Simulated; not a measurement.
# The pair H₃N···H₂: a pair, distance and turn

Aim: map the energy of the pair H₃N···H₂ over two coordinates, and find its wells, ridges and stiffness.

Method: RHF/def2-TZVPD; program: unnamed code.

**1. The system as given**

6 atoms, charge 0, spin multiplicity 1.

Atoms are counted from 1 here; the program's logs count them from 0.

Bond lengths: N1–H2 1.026 Å, N1–H3 1.025 Å, N1–H4 1.026 Å, H5–H6 0.767 Å. Angles: H2–N1–H3 106.4°, H2–N1–H4 106.4°, H3–N1–H4 106.3°.

Geometry (Å):

```xyz
6
charge 0, multiplicity 1
N     0.2078   -0.0945   -1.1633
H     0.0371   -1.0883   -1.3506
H     0.0464    0.0430   -0.1600
H    -0.5328    0.4237   -1.6482
H     0.4836    0.4762    2.1227
H    -0.2421    0.2398    2.1995
```

This geometry comes from a loose relaxation at PBE in a small basis, which is not shown.

**2. The minimum at this level**

input.yaml reads:

```yaml
crystal:
  periodic: [false, false, false]
  atoms:
    - { symbol: "N", position_ang: [0.207774, -0.094461, -1.163343] }
    - { symbol: H, position_ang: [0.037109, -1.088333, -1.350563] }
    - { symbol: H, position_ang: [0.046396, 0.04303, -0.16002] }
    - { symbol: H, position_ang: [-0.53281, 0.423724, -1.648249] }
    - { symbol: H, position_ang: [0.483583, 0.476206, 2.122706] }
    - { symbol: H, position_ang: [-0.242052, 0.239834, 2.199468] }
basis:
  gaussian: { orbitals: def2-TZVPD }
hamiltonian:
  xc: hf
output:
  forces: true
relax:
  f_tol: 0.003
  max_steps: 120
```

The run is started by

```
dft run input.yaml --threads 1 --pin off --max-ram 2560MiB --backend cpu --events-out ev --progress --plain --runs-dir out
```

Log:

```text
Warning: RAYON_NUM_THREADS=1 ignored (pool sized by the plan → 1); use --threads N
The last accepted step is kept in <dir> (removed where the run ends without a failure and the disk answers)
Engine: dft, aarch64-unknown-linux-gnu
Functional definition: HF
  exchange = exact_x
  correlation = 0
456 factors; their error is unknown
mean field evaluation 1: about -1558.6702 eV, gradient 3.0e1 eV
mean field evaluation 2: about -1560.0254 eV, gradient 1.7e1 eV
mean field evaluation 4: about -1560.5473 eV, gradient 2.8e-1 eV
mean field evaluation 8: about -1560.5660 eV, gradient 3.3e-1 eV
mean field -1560.56620862 eV, -57.3497503770 hartree, gradient 1.5e-5 eV, S^2 0.000000; 0 other end points of the search recorded, 0 dependent functions left out
the calculation of the forces begins
reference -1560.56620862 eV, -57.3497503770 hartree; 6, 6 occupied and 76, 76 virtual orbitals, 456 factors
relax step   1: F+E_penalty+E_count = -1560.56620862 eV  Δ(F+E_penalty+E_count) = +0.000e0 eV  max|allowed force component| = 1.227e0 eV/Å  Δτ_max = 0.0000 Å  (29 SCF iters, accepted)
these checks for a lower state are left out or cut short: starts, cluster_reference, orbital_swaps, neighbouring_geometries, increment
456 factors; their error is unknown
mean field evaluation 16: about -1560.6187 eV, gradient 1.7e-2 eV
mean field -1560.63785987 eV, -57.3523835119 hartree, gradient 2.0e-5 eV, S^2 0.000000; 0 other end points of the search recorded, 0 dependent functions left out
the calculation of the forces begins
reference -1560.63785987 eV, -57.3523835119 hartree; 6, 6 occupied and 76, 76 virtual orbitals, 456 factors
relax step   2: F+E_penalty+E_count = -1560.63785987 eV  Δ(F+E_penalty+E_count) = -7.165e-2 eV  max|allowed force component| = 4.520e-1 eV/Å  Δτ_max = 0.1900 Å  (26 SCF iters, accepted)
these checks for a lower state are left out or cut short: starts, cluster_reference, orbital_swaps, neighbouring_geometries, increment
456 factors; their error is unknown
mean field -1560.64426761 eV, -57.3526189918 hartree, gradient 1.9e-5 eV, S^2 0.000000; 0 other end points of the search recorded, 0 dependent functions left out
the calculation of the forces begins
reference -1560.64426761 eV, -57.3526189918 hartree; 6, 6 occupied and 76, 76 virtual orbitals, 456 factors
relax step   3: F+E_penalty+E_count = -1560.64426761 eV  Δ(F+E_penalty+E_count) = -6.408e-3 eV  max|allowed force component| = 1.709e-1 eV/Å  Δτ_max = 0.0993 Å  (26 SCF iters, accepted)
[... from here on, the SCF cycles and remarks between the steps are left out ...]
relax step   4: F+E_penalty+E_count = -1560.61072445 eV  Δ(F+E_penalty+E_count) = +3.354e-2 eV  max|allowed force component| = 4.364e-1 eV/Å  Δτ_max = 0.0683 Å  (26 SCF iters, rejected (line search))
relax step   5: F+E_penalty+E_count = -1560.64596662 eV  Δ(F+E_penalty+E_count) = -1.699e-3 eV  max|allowed force component| = 1.614e-2 eV/Å  Δτ_max = 0.0332 Å  (27 SCF iters, accepted)
relax step   6: F+E_penalty+E_count = -1560.64677392 eV  Δ(F+E_penalty+E_count) = -8.073e-4 eV  max|allowed force component| = 1.717e-2 eV/Å  Δτ_max = 0.0802 Å  (27 SCF iters, accepted)
relax step   7: F+E_penalty+E_count = -1560.64724719 eV  Δ(F+E_penalty+E_count) = -4.733e-4 eV  max|allowed force component| = 1.819e-2 eV/Å  Δτ_max = 0.0948 Å  (26 SCF iters, accepted)
relax step   8: F+E_penalty+E_count = -1560.64742977 eV  Δ(F+E_penalty+E_count) = -1.826e-4 eV  max|allowed force component| = 3.443e-2 eV/Å  Δτ_max = 0.0756 Å  (26 SCF iters, accepted)
relax step   9: F+E_penalty+E_count = -1560.64751622 eV  Δ(F+E_penalty+E_count) = -8.645e-5 eV  max|allowed force component| = 4.858e-2 eV/Å  Δτ_max = 0.0497 Å  (26 SCF iters, accepted)
relax step  10: F+E_penalty+E_count = -1560.64752803 eV  Δ(F+E_penalty+E_count) = -1.181e-5 eV  max|allowed force component| = 6.690e-2 eV/Å  Δτ_max = 0.0352 Å  (26 SCF iters, accepted)
relax step  11: F+E_penalty+E_count = -1560.64769447 eV  Δ(F+E_penalty+E_count) = -1.664e-4 eV  max|allowed force component| = 3.164e-2 eV/Å  Δτ_max = 0.0150 Å  (26 SCF iters, accepted)
relax step  12: F+E_penalty+E_count = -1560.64783110 eV  Δ(F+E_penalty+E_count) = -1.366e-4 eV  max|allowed force component| = 4.269e-2 eV/Å  Δτ_max = 0.0376 Å  (26 SCF iters, accepted)
relax step  13: F+E_penalty+E_count = -1560.64773353 eV  Δ(F+E_penalty+E_count) = +9.757e-5 eV  max|allowed force component| = 1.753e-1 eV/Å  Δτ_max = 0.0728 Å  (26 SCF iters, rejected (line search))
relax step  14: F+E_penalty+E_count = -1560.64766942 eV  Δ(F+E_penalty+E_count) = +1.617e-4 eV  max|allowed force component| = 6.723e-2 eV/Å  Δτ_max = 0.0081 Å  (27 SCF iters, rejected (line search))
relax step  15: F+E_penalty+E_count = -1560.64787323 eV  Δ(F+E_penalty+E_count) = -4.214e-5 eV  max|allowed force component| = 4.514e-3 eV/Å  Δτ_max = 0.0040 Å  (27 SCF iters, accepted)
relax step  16: F+E_penalty+E_count = -1560.64796014 eV  Δ(F+E_penalty+E_count) = -8.691e-5 eV  max|allowed force component| = 9.341e-2 eV/Å  Δτ_max = 0.0663 Å  (26 SCF iters, accepted)
relax step  17: F+E_penalty+E_count = -1560.64825465 eV  Δ(F+E_penalty+E_count) = -2.945e-4 eV  max|allowed force component| = 5.761e-2 eV/Å  Δτ_max = 0.0323 Å  (26 SCF iters, accepted)
relax step  18: F+E_penalty+E_count = -1560.64852578 eV  Δ(F+E_penalty+E_count) = -2.711e-4 eV  max|allowed force component| = 4.403e-2 eV/Å  Δτ_max = 0.0436 Å  (26 SCF iters, accepted)
relax step  19: F+E_penalty+E_count = -1560.64726853 eV  Δ(F+E_penalty+E_count) = +1.257e-3 eV  max|allowed force component| = 2.966e-1 eV/Å  Δτ_max = 0.1080 Å  (25 SCF iters, rejected (line search))
relax step  20: F+E_penalty+E_count = -1560.64866992 eV  Δ(F+E_penalty+E_count) = -1.441e-4 eV  max|allowed force component| = 1.698e-2 eV/Å  Δτ_max = 0.0172 Å  (27 SCF iters, accepted)
relax step  21: F+E_penalty+E_count = -1560.64755847 eV  Δ(F+E_penalty+E_count) = +1.111e-3 eV  max|allowed force component| = 2.262e-1 eV/Å  Δτ_max = 0.0982 Å  (25 SCF iters, rejected (line search))
relax step  22: F+E_penalty+E_count = -1560.64877227 eV  Δ(F+E_penalty+E_count) = -1.024e-4 eV  max|allowed force component| = 1.283e-2 eV/Å  Δτ_max = 0.0176 Å  (27 SCF iters, accepted)
relax step  23: F+E_penalty+E_count = -1560.64905024 eV  Δ(F+E_penalty+E_count) = -2.780e-4 eV  max|allowed force component| = 4.320e-2 eV/Å  Δτ_max = 0.0486 Å  (26 SCF iters, accepted)
relax step  24: F+E_penalty+E_count = -1560.64909949 eV  Δ(F+E_penalty+E_count) = -4.925e-5 eV  max|allowed force component| = 1.296e-1 eV/Å  Δτ_max = 0.0609 Å  (26 SCF iters, accepted)
relax step  25: F+E_penalty+E_count = -1560.64970206 eV  Δ(F+E_penalty+E_count) = -6.026e-4 eV  max|allowed force component| = 4.754e-2 eV/Å  Δτ_max = 0.0263 Å  (26 SCF iters, accepted)
relax step  26: F+E_penalty+E_count = -1560.65016228 eV  Δ(F+E_penalty+E_count) = -4.602e-4 eV  max|allowed force component| = 1.626e-2 eV/Å  Δτ_max = 0.0431 Å  (26 SCF iters, accepted)
relax step  27: F+E_penalty+E_count = -1560.65056149 eV  Δ(F+E_penalty+E_count) = -3.992e-4 eV  max|allowed force component| = 7.239e-2 eV/Å  Δτ_max = 0.0535 Å  (25 SCF iters, accepted)
relax step  28: F+E_penalty+E_count = -1560.64702044 eV  Δ(F+E_penalty+E_count) = +3.541e-3 eV  max|allowed force component| = 4.178e-1 eV/Å  Δτ_max = 0.1301 Å  (25 SCF iters, rejected (line search))
relax step  29: F+E_penalty+E_count = -1560.65094367 eV  Δ(F+E_penalty+E_count) = -3.822e-4 eV  max|allowed force component| = 3.267e-2 eV/Å  Δτ_max = 0.0261 Å  (26 SCF iters, accepted)
relax step  30: F+E_penalty+E_count = -1560.65008344 eV  Δ(F+E_penalty+E_count) = +8.602e-4 eV  max|allowed force component| = 2.723e-1 eV/Å  Δτ_max = 0.0963 Å  (25 SCF iters, rejected (line search))
relax step  31: F+E_penalty+E_count = -1560.65148278 eV  Δ(F+E_penalty+E_count) = -5.391e-4 eV  max|allowed force component| = 2.558e-2 eV/Å  Δτ_max = 0.0468 Å  (26 SCF iters, accepted)
relax step  32: F+E_penalty+E_count = -1560.65195963 eV  Δ(F+E_penalty+E_count) = -4.769e-4 eV  max|allowed force component| = 6.834e-2 eV/Å  Δτ_max = 0.0488 Å  (26 SCF iters, accepted)
relax step  33: F+E_penalty+E_count = -1560.65237934 eV  Δ(F+E_penalty+E_count) = -4.197e-4 eV  max|allowed force component| = 1.284e-1 eV/Å  Δτ_max = 0.0731 Å  (26 SCF iters, accepted)
relax step  34: F+E_penalty+E_count = -1560.65437269 eV  Δ(F+E_penalty+E_count) = -1.993e-3 eV  max|allowed force component| = 7.145e-2 eV/Å  Δτ_max = 0.1125 Å  (25 SCF iters, accepted)
relax step  35: F+E_penalty+E_count = -1560.65340262 eV  Δ(F+E_penalty+E_count) = +9.701e-4 eV  max|allowed force component| = 1.412e-1 eV/Å  Δτ_max = 0.0283 Å  (26 SCF iters, rejected (line search))
relax step  36: F+E_penalty+E_count = -1560.65482474 eV  Δ(F+E_penalty+E_count) = -4.521e-4 eV  max|allowed force component| = 1.105e-2 eV/Å  Δτ_max = 0.0137 Å  (27 SCF iters, accepted)
relax step  37: F+E_penalty+E_count = -1560.65519094 eV  Δ(F+E_penalty+E_count) = -3.662e-4 eV  max|allowed force component| = 1.423e-1 eV/Å  Δτ_max = 0.0778 Å  (26 SCF iters, accepted)
relax step  38: F+E_penalty+E_count = -1560.65635259 eV  Δ(F+E_penalty+E_count) = -1.162e-3 eV  max|allowed force component| = 1.350e-1 eV/Å  Δτ_max = 0.0588 Å  (25 SCF iters, accepted)
relax step  39: F+E_penalty+E_count = -1560.65758501 eV  Δ(F+E_penalty+E_count) = -1.232e-3 eV  max|allowed force component| = 3.425e-2 eV/Å  Δτ_max = 0.0586 Å  (26 SCF iters, accepted)
relax step  40: F+E_penalty+E_count = -1560.65802958 eV  Δ(F+E_penalty+E_count) = -4.446e-4 eV  max|allowed force component| = 5.938e-2 eV/Å  Δτ_max = 0.0390 Å  (26 SCF iters, accepted)
relax step  41: F+E_penalty+E_count = -1560.64662805 eV  Δ(F+E_penalty+E_count) = +1.140e-2 eV  max|allowed force component| = 8.235e-1 eV/Å  Δτ_max = 0.1647 Å  (32 SCF iters, rejected (line search))
relax step  42: F+E_penalty+E_count = -1560.65882193 eV  Δ(F+E_penalty+E_count) = -7.924e-4 eV  max|allowed force component| = 2.347e-2 eV/Å  Δτ_max = 0.0580 Å  (26 SCF iters, accepted)
relax step  43: F+E_penalty+E_count = -1560.65829085 eV  Δ(F+E_penalty+E_count) = +5.311e-4 eV  max|allowed force component| = 2.675e-1 eV/Å  Δτ_max = 0.0977 Å  (25 SCF iters, rejected (line search))
relax step  44: F+E_penalty+E_count = -1560.65914370 eV  Δ(F+E_penalty+E_count) = -3.218e-4 eV  max|allowed force component| = 2.303e-2 eV/Å  Δτ_max = 0.0310 Å  (26 SCF iters, accepted)
relax step  45: F+E_penalty+E_count = -1560.65955284 eV  Δ(F+E_penalty+E_count) = -4.091e-4 eV  max|allowed force component| = 5.747e-2 eV/Å  Δτ_max = 0.0479 Å  (26 SCF iters, accepted)
relax step  46: F+E_penalty+E_count = -1560.65943957 eV  Δ(F+E_penalty+E_count) = +1.133e-4 eV  max|allowed force component| = 1.974e-1 eV/Å  Δτ_max = 0.0702 Å  (26 SCF iters, rejected (line search))
relax step  47: F+E_penalty+E_count = -1560.65984369 eV  Δ(F+E_penalty+E_count) = -2.908e-4 eV  max|allowed force component| = 2.975e-2 eV/Å  Δτ_max = 0.0351 Å  (26 SCF iters, accepted)
relax step  48: F+E_penalty+E_count = -1560.66017932 eV  Δ(F+E_penalty+E_count) = -3.356e-4 eV  max|allowed force component| = 2.563e-2 eV/Å  Δτ_max = 0.0366 Å  (26 SCF iters, accepted)
relax step  49: F+E_penalty+E_count = -1560.66036689 eV  Δ(F+E_penalty+E_count) = -1.876e-4 eV  max|allowed force component| = 1.007e-1 eV/Å  Δτ_max = 0.0550 Å  (26 SCF iters, accepted)
relax step  50: F+E_penalty+E_count = -1560.66061030 eV  Δ(F+E_penalty+E_count) = -2.434e-4 eV  max|allowed force component| = 7.977e-2 eV/Å  Δτ_max = 0.0351 Å  (26 SCF iters, accepted)
relax step  51: F+E_penalty+E_count = -1560.66080747 eV  Δ(F+E_penalty+E_count) = -1.972e-4 eV  max|allowed force component| = 4.540e-2 eV/Å  Δτ_max = 0.0285 Å  (26 SCF iters, accepted)
relax step  52: F+E_penalty+E_count = -1560.66095944 eV  Δ(F+E_penalty+E_count) = -1.520e-4 eV  max|allowed force component| = 4.744e-2 eV/Å  Δτ_max = 0.0468 Å  (26 SCF iters, accepted)
relax step  53: F+E_penalty+E_count = -1560.66100994 eV  Δ(F+E_penalty+E_count) = -5.050e-5 eV  max|allowed force component| = 5.348e-2 eV/Å  Δτ_max = 0.0256 Å  (26 SCF iters, accepted)
relax step  54: F+E_penalty+E_count = -1560.66106957 eV  Δ(F+E_penalty+E_count) = -5.963e-5 eV  max|allowed force component| = 2.550e-2 eV/Å  Δτ_max = 0.0120 Å  (27 SCF iters, accepted)
relax step  55: F+E_penalty+E_count = -1560.66110391 eV  Δ(F+E_penalty+E_count) = -3.434e-5 eV  max|allowed force component| = 7.243e-3 eV/Å  Δτ_max = 0.0139 Å  (27 SCF iters, accepted)
relax step  56: F+E_penalty+E_count = -1560.66111838 eV  Δ(F+E_penalty+E_count) = -1.448e-5 eV  max|allowed force component| = 1.353e-2 eV/Å  Δτ_max = 0.0207 Å  (26 SCF iters, accepted)
relax step  57: F+E_penalty+E_count = -1560.66112356 eV  Δ(F+E_penalty+E_count) = -5.180e-6 eV  max|allowed force component| = 4.430e-3 eV/Å  Δτ_max = 0.0070 Å  (27 SCF iters, accepted)
these checks for a lower state are left out or cut short: starts, cluster_reference, orbital_swaps, neighbouring_geometries, increment
456 factors; their error is unknown
mean field evaluation 352: about -1560.6407 eV, gradient 4.0e-1 eV
mean field -1560.66112476 eV, -57.3532384807 hartree, gradient 1.9e-5 eV, S^2 0.000000; 0 other end points of the search recorded, 0 dependent functions left out
the calculation of the forces begins
reference -1560.66112476 eV, -57.3532384807 hartree; 6, 6 occupied and 76, 76 virtual orbitals, 456 factors
relax step  58: F+E_penalty+E_count = -1560.66112476 eV  Δ(F+E_penalty+E_count) = -1.194e-6 eV  max|allowed force component| = 1.106e-3 eV/Å  Δτ_max = 0.0048 Å  (27 SCF iters, accepted)
456 factors; their error is unknown
mean field -1560.66112476 eV, -57.3532384807 hartree, gradient 1.9e-5 eV, S^2 0.000000; 1 other end points of the search recorded, 0 dependent functions left out
the calculation of the forces begins
reference -1560.66112476 eV, -57.3532384807 hartree; 6, 6 occupied and 76, 76 virtual orbitals, 456 factors
Total energy: -1560.66112476 eV, -57.3532384807 hartree
Atom 0 at    -0.140670    -0.191610    -0.969038 Å, force    -0.001004    -0.000128     0.001057 eV/Å
Atom 1 at     0.483602    -0.904595    -1.287111 Å, force    -0.000152     0.000156    -0.000441 eV/Å
Atom 2 at    -1.076024    -0.503161    -1.134341 Å, force     0.001106     0.000274    -0.000274 eV/Å
Atom 3 at     0.015478     0.625848    -1.522763 Å, force     0.000022    -0.000314    -0.000354 eV/Å
Atom 4 at     0.307070     0.416125     2.098807 Å, force     0.000033     0.000008     0.000002 eV/Å
Atom 5 at     0.410545     0.557392     2.814445 Å, force    -0.000006     0.000004     0.000010 eV/Å
Dipole moment:    -0.050680    -0.067860    -0.340173 e Å
```

Wall time 14 s (1 thread of Arm Neoverse V2, shared host); peak memory 0.1 GiB.

Along the way: (not every step is listed) (the energy doesn't fall at every step)

| step | energy from step 1 (eV) | largest force component (eV/Å) |
| --- | --- | --- |
| 1 | 0.0000 | 1.2274 |
| 2 | -0.0717 | 0.4520 |
| 3 | -0.0781 | 0.1709 |
| 4 | -0.0445 | 0.4364 |
| 5 | -0.0798 | 0.0161 |
| 6 | -0.0806 | 0.0172 |
| 7 | -0.0810 | 0.0182 |
| 8 | -0.0812 | 0.0344 |
| 9 | -0.0813 | 0.0486 |
| 13 | -0.0815 | 0.1753 |
| 17 | -0.0820 | 0.0576 |
| 21 | -0.0813 | 0.2262 |
| 25 | -0.0835 | 0.0475 |
| 29 | -0.0847 | 0.0327 |
| 33 | -0.0862 | 0.1284 |
| 37 | -0.0890 | 0.1423 |
| 41 | -0.0804 | 0.8235 |
| 45 | -0.0933 | 0.0575 |
| 49 | -0.0942 | 0.1007 |
| 53 | -0.0948 | 0.0535 |
| 54 | -0.0949 | 0.0255 |
| 55 | -0.0949 | 0.0072 |
| 56 | -0.0949 | 0.0135 |
| 57 | -0.0949 | 0.0044 |
| 58 | -0.0949 | 0.0011 |

Distances of close pairs at the start and the end, largest changes first:

| bond | before (Å) | after (Å) | change (Å) |
| --- | --- | --- | --- |
| H5–H6 | 0.767 | 0.737 | -0.030 |
| N1–H4 | 1.026 | 1.000 | -0.026 |
| N1–H2 | 1.026 | 1.000 | -0.026 |
| N1–H3 | 1.025 | 1.000 | -0.026 |

**3. Reference: NH₃ by itself, as typed**

input.yaml reads:

```yaml
crystal:
  periodic: [false, false, false]
  atoms:
    - { symbol: "N", position_ang: [-0.14067, -0.19161, -0.969038] }
    - { symbol: H, position_ang: [0.483602, -0.904595, -1.287111] }
    - { symbol: H, position_ang: [-1.076024, -0.503161, -1.134341] }
    - { symbol: H, position_ang: [0.015478, 0.625848, -1.522763] }
basis:
  gaussian: { orbitals: def2-TZVPD }
hamiltonian:
  xc: hf
output:
  forces: true
```

The run is started by

```
dft run input.yaml --threads 1 --pin off --max-ram 2560MiB --backend cpu --events-out ev --progress --plain --runs-dir out
```

Log (excerpt; [...] marks lines left out):

```text
Warning: RAYON_NUM_THREADS=1 ignored (pool sized by the plan → 1); use --threads N
[...]
Functional definition: HF
[...]
354 factors; their error is unknown
[...]
mean field -1529.82192644 eV, -56.2199188460 hartree, gradient 1.6e-5 eV, S^2 0.000000; 0 other end points of the search recorded, 0 dependent functions left out
[...]
reference -1529.82192644 eV, -56.2199188460 hartree; 5, 5 occupied and 59, 59 virtual orbitals, 354 factors
Total energy: -1529.82192644 eV, -56.2199188460 hartree
Atom 0 at    -0.140670    -0.191610    -0.969038 Å, force    -0.002290    -0.001908    -0.007841 eV/Å
Atom 1 at     0.483602    -0.904595    -1.287111 Å, force    -0.000879     0.001869     0.002462 eV/Å
Atom 2 at    -1.076024    -0.503161    -1.134341 Å, force     0.003086     0.001318     0.002431 eV/Å
Atom 3 at     0.015478     0.625848    -1.522763 Å, force     0.000084    -0.001279     0.002947 eV/Å
Dipole moment:    -0.046710    -0.062439    -0.312724 e Å
```

It took 0.15 s on 1 thread of Arm Neoverse V2, shared host; peak memory 0.078 GiB.

**4. Reference: H₂ by itself, as typed**

input.yaml reads:

```yaml
crystal:
  periodic: [false, false, false]
  atoms:
    - { symbol: H, position_ang: [0.30707, 0.416125, 2.098807] }
    - { symbol: H, position_ang: [0.410545, 0.557392, 2.814445] }
basis:
  gaussian: { orbitals: def2-TZVPD }
hamiltonian:
  xc: hf
output:
  forces: true
```

The run is started by

```
dft run input.yaml --threads 1 --pin off --max-ram 2560MiB --backend cpu --events-out ev --progress --plain --runs-dir out
```

Log:

```text
Warning: RAYON_NUM_THREADS=1 ignored (pool sized by the plan → 1); use --threads N
Engine: dft, aarch64-unknown-linux-gnu
Functional definition: HF
  exchange = exact_x
  correlation = 0
102 factors; their error is unknown
mean field evaluation 1: about -30.7435 eV, gradient 3.7e0 eV
mean field evaluation 2: about -30.8213 eV, gradient 7.3e-1 eV
mean field evaluation 4: about -30.8220 eV, gradient 1.0e-1 eV
mean field evaluation 8: about -30.7411 eV, gradient 3.6e0 eV
mean field -30.82202285 eV, -1.1326884479 hartree, gradient 5.7e-6 eV, S^2 0.000000; 0 other end points of the search recorded, 0 dependent functions left out
the calculation of the forces begins
reference -30.82202285 eV, -1.1326884479 hartree; 1, 1 occupied and 17, 17 virtual orbitals, 102 factors
Total energy: -30.82202285 eV, -1.1326884479 hartree
Atom 0 at     0.307070     0.416125     2.098807 Å, force     0.007071     0.009654     0.048905 eV/Å
Atom 1 at     0.410545     0.557392     2.814445 Å, force    -0.007071    -0.009654    -0.048905 eV/Å
Dipole moment:    -0.000000    -0.000000    -0.000000 e Å
```

Run time: 0.04 s. Hardware: 1 thread of Arm Neoverse V2, shared host; peak memory 0.056 GiB.

**5. Plan of the scan**

- distance N1···H5: 15 values from 2.654 to 5.254 Å
- turn of H5, H6 about its own atom H5: 15 values from −180 to 156 °, periodic

Nothing else is relaxed (both partners rigid). Energies count from the two partners far apart, frozen as in the relaxed pair, each in its own basis (no counterpoise correction). Points are written as (first, second).

Below, 3 of the grid's runs; all are launched alike.

**6. Point (4.277 Å, 12°)**

input.yaml reads:

```yaml
crystal:
  periodic: [false, false, false]
  atoms:
    - { symbol: "N", position_ang: [-0.14067, -0.19161, -0.969038] }
    - { symbol: H, position_ang: [0.483602, -0.904595, -1.287111] }
    - { symbol: H, position_ang: [-1.076024, -0.503161, -1.134341] }
    - { symbol: H, position_ang: [0.015478, 0.625848, -1.522763] }
    - { symbol: H, position_ang: [0.465462, 0.631117, 3.184088] }
    - { symbol: H, position_ang: [0.641618, 0.636589, 3.899448] }
basis:
  gaussian: { orbitals: def2-TZVPD }
hamiltonian:
  xc: hf
output:
  forces: true
```

The run is started by

```
dft run input.yaml --threads 1 --pin off --max-ram 2560MiB --backend cpu --events-out ev --progress --plain --runs-dir out
```

Log (excerpt; [...] marks lines left out):

```text
Warning: RAYON_NUM_THREADS=1 ignored (pool sized by the plan → 1); use --threads N
[...]
Functional definition: HF
[...]
456 factors; their error is unknown
[...]
mean field -1560.65275417 eV, -57.3529308672 hartree, gradient 1.6e-5 eV, S^2 0.000000; 0 other end points of the search recorded, 0 dependent functions left out
[...]
reference -1560.65275417 eV, -57.3529308672 hartree; 6, 6 occupied and 76, 76 virtual orbitals, 456 factors
Total energy: -1560.65275417 eV, -57.3529308672 hartree
Atom 0 at    -0.140670    -0.191610    -0.969038 Å, force    -0.002009     0.001095    -0.000183 eV/Å
Atom 1 at     0.483602    -0.904595    -1.287111 Å, force    -0.000215     0.001301     0.002844 eV/Å
Atom 2 at    -1.076024    -0.503161    -1.134341 Å, force     0.002381     0.000837     0.001758 eV/Å
Atom 3 at     0.015478     0.625848    -1.522763 Å, force     0.000132    -0.001005     0.001515 eV/Å
Atom 4 at     0.465462     0.631117     3.184088 Å, force     0.010426    -0.006203     0.028345 eV/Å
Atom 5 at     0.641618     0.636589     3.899448 Å, force    -0.010716     0.003975    -0.034279 eV/Å
Dipole moment:    -0.048514    -0.064366    -0.324055 e Å
```

It took 0.24 s on 1 thread of Arm Neoverse V2, shared host; peak memory 0.088 GiB.

Energy on the map's scale: −0.8 kJ/mol.

(Part 1 of 2 ends here.)
